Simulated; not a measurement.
A first try at an atomisation energy of C₂H₆ClSi, SMILES CC[SiH]Cl, using the program's Python interface.

`run_tae.py`:
```python
"""Atomisation energy of C2H6ClSi at the given geometry."""

from collections import Counter
import logging
import sys

import dft as az
from ase import Atoms

logging.basicConfig(stream=sys.stdout, format="%(levelname)s %(message)s")
log = logging.getLogger("run")
log.setLevel(logging.INFO)

BASIS = "cc-pVDZ"
METHOD = "mp2"


def total_energy(molecule, charge=0, unpaired=0):
    calc = (
        molecule.calculation()
        .basis(gaussian=BASIS)
        .correlation(METHOD)
    )
    if charge:
        calc = calc.charge(charge)
    if unpaired:
        calc = calc.spin("collinear", total=unpaired)
    report = calc.run(nproc=4).report
    if report["published_state_doubts"]:
        print("  doubts:", report["published_state_doubts"])
    return report["free_energy_ev"]


def main() -> None:
    atoms = Atoms(["C", "C", "Si", "Cl", "H", "H", "H", "H", "H", "H"], positions=[
        (-1.0406, 0.5461, 0.4632),
        (0.341, 0.0738, 0.453),
        (1.0471, -0.2946, -1.2339),
        (0.1685, -1.8852, -2.0471),
        (-1.1776, 1.5138, -0.1383),
        (-1.4182, 0.8094, 1.4747),
        (-1.7514, -0.1392, 0.0212),
        (1.0165, 0.8391, 0.9424),
        (0.3962, -0.8108, 1.1134),
        (2.5016, -0.7035, -1.0456),
    ])
    molecule = az.Crystal.molecule_from_ase(atoms)

    # unpaired electrons of the ground-state atoms
    unpaired = {"C": 2, "Si": 2, "Cl": 1, "H": 1}
    counts = Counter(site.symbol for site in molecule.cartesian_sites)
    atom_energy = {s: total_energy(az.Crystal.molecule().atom(s, (0, 0, 0)), 0, unpaired[s]) for s in counts}
    whole = total_energy(molecule, 0, 1)
    for s, e in atom_energy.items():
        log.info(f"{s:2s} x{counts[s]}  {e:14.5f} eV")
    log.info(f"C2H6ClSi: {whole:.5f} eV")
    split = sum(counts[s] * e for s, e in atom_energy.items()) - whole
    log.info(f"atomisation energy (no zero-point term): {23.060548 * split:.1f} kcal/mol, {split / sum(counts.values()):.3f} eV an atom")


if __name__ == "__main__":
    main()
```

Output of `python run_tae.py`:
```text
Traceback (most recent call last):
  File "run_tae.py", line 62, in <module>
    main()
    ~~~~^^
  File "run_tae.py", line 52, in main
    atom_energy = {s: total_energy(az.Crystal.molecule().atom(s, (0, 0, 0)), 0, unpaired[s]) for s in counts}
                      ~~~~~~~~~~~~^^^^^^^^^^^^^^^^^^^^^^^^^^^^^^^^^^^^^^^^^^^^^^^^^^^^^^^^^^
  File "run_tae.py", line 28, in total_energy
    report = calc.run(nproc=4).report
             ~~~~~~~~^^^^^^^^^
TypeError: Calculation.run() got an unexpected keyword argument 'nproc'
```

What is wrong, and how is it mended?

The fault: run() has no such keyword. The correction:

Script `run_tae.py`:
```python
"""Atomisation energy of C2H6ClSi at the given geometry."""

from collections import Counter
import logging
import sys

import dft as az
from ase import Atoms

logging.basicConfig(stream=sys.stdout, format="%(levelname)s %(message)s")
log = logging.getLogger("run")
log.setLevel(logging.INFO)

BASIS = "cc-pVDZ"
METHOD = "mp2"


def total_energy(molecule, charge=0, unpaired=0):
    calc = (
        molecule.calculation()
        .basis(gaussian=BASIS)
        .correlation(METHOD)
    )
    if charge:
        calc = calc.charge(charge)
    if unpaired:
        calc = calc.spin("collinear", total=unpaired)
    report = calc.run().report
    if report["published_state_doubts"]:
        print("  doubts:", report["published_state_doubts"])
    return report["free_energy_ev"]


def main() -> None:
    atoms = Atoms(["C", "C", "Si", "Cl", "H", "H", "H", "H", "H", "H"], positions=[
        (-1.0406, 0.5461, 0.4632),
        (0.341, 0.0738, 0.453),
        (1.0471, -0.2946, -1.2339),
        (0.1685, -1.8852, -2.0471),
        (-1.1776, 1.5138, -0.1383),
        (-1.4182, 0.8094, 1.4747),
        (-1.7514, -0.1392, 0.0212),
        (1.0165, 0.8391, 0.9424),
        (0.3962, -0.8108, 1.1134),
        (2.5016, -0.7035, -1.0456),
    ])
    molecule = az.Crystal.molecule_from_ase(atoms)

    # unpaired electrons of the ground-state atoms
    unpaired = {"C": 2, "Si": 2, "Cl": 1, "H": 1}
    counts = Counter(site.symbol for site in molecule.cartesian_sites)
    atom_energy = {s: total_energy(az.Crystal.molecule().atom(s, (0, 0, 0)), 0, unpaired[s]) for s in counts}
    whole = total_energy(molecule, 0, 1)
    for s, e in atom_energy.items():
        log.info(f"{s:2s} x{counts[s]}  {e:14.5f} eV")
    log.info(f"C2H6ClSi: {whole:.5f} eV")
    split = sum(counts[s] * e for s, e in atom_energy.items()) - whole
    log.info(f"atomisation energy (no zero-point term): {23.060548 * split:.1f} kcal/mol, {split / sum(counts.values()):.3f} eV an atom")


if __name__ == "__main__":
    main()
```

The mended script runs so:

`python run_tae.py` gives:
```text
INFO C  x2     -1026.91171 eV
INFO Si x1     -7861.23376 eV
INFO Cl x1    -12505.83443 eV
INFO H  x6       -13.58606 eV
INFO C2H6ClSi: -22535.93485 eV
INFO atomisation energy (no zero-point term): 773.1 kcal/mol, 3.353 eV an atom
```

Reading the output:
- Total energies depend on the basis set; only differences at equal settings carry meaning.
- The geometry is a force-field or estimated start, not a minimum of this method, and the basis set is short of its limit. All parts are taken at fixed geometry, without zero-point energy.
- The species is open-shell (spin multiplicity 2).
- In double-zeta sets correlated atomisation energies come out some 10 to 15 % low.
- For Al to Cl the sets with a tight d function, cc-pV(X+d)Z, are usual.
- Finished in 3.1 s on 1 thread of Arm Neoverse V1, on a shared host, peak memory 0.27 GiB.

(Lines on the test bed's own set-up are left out of the output.)
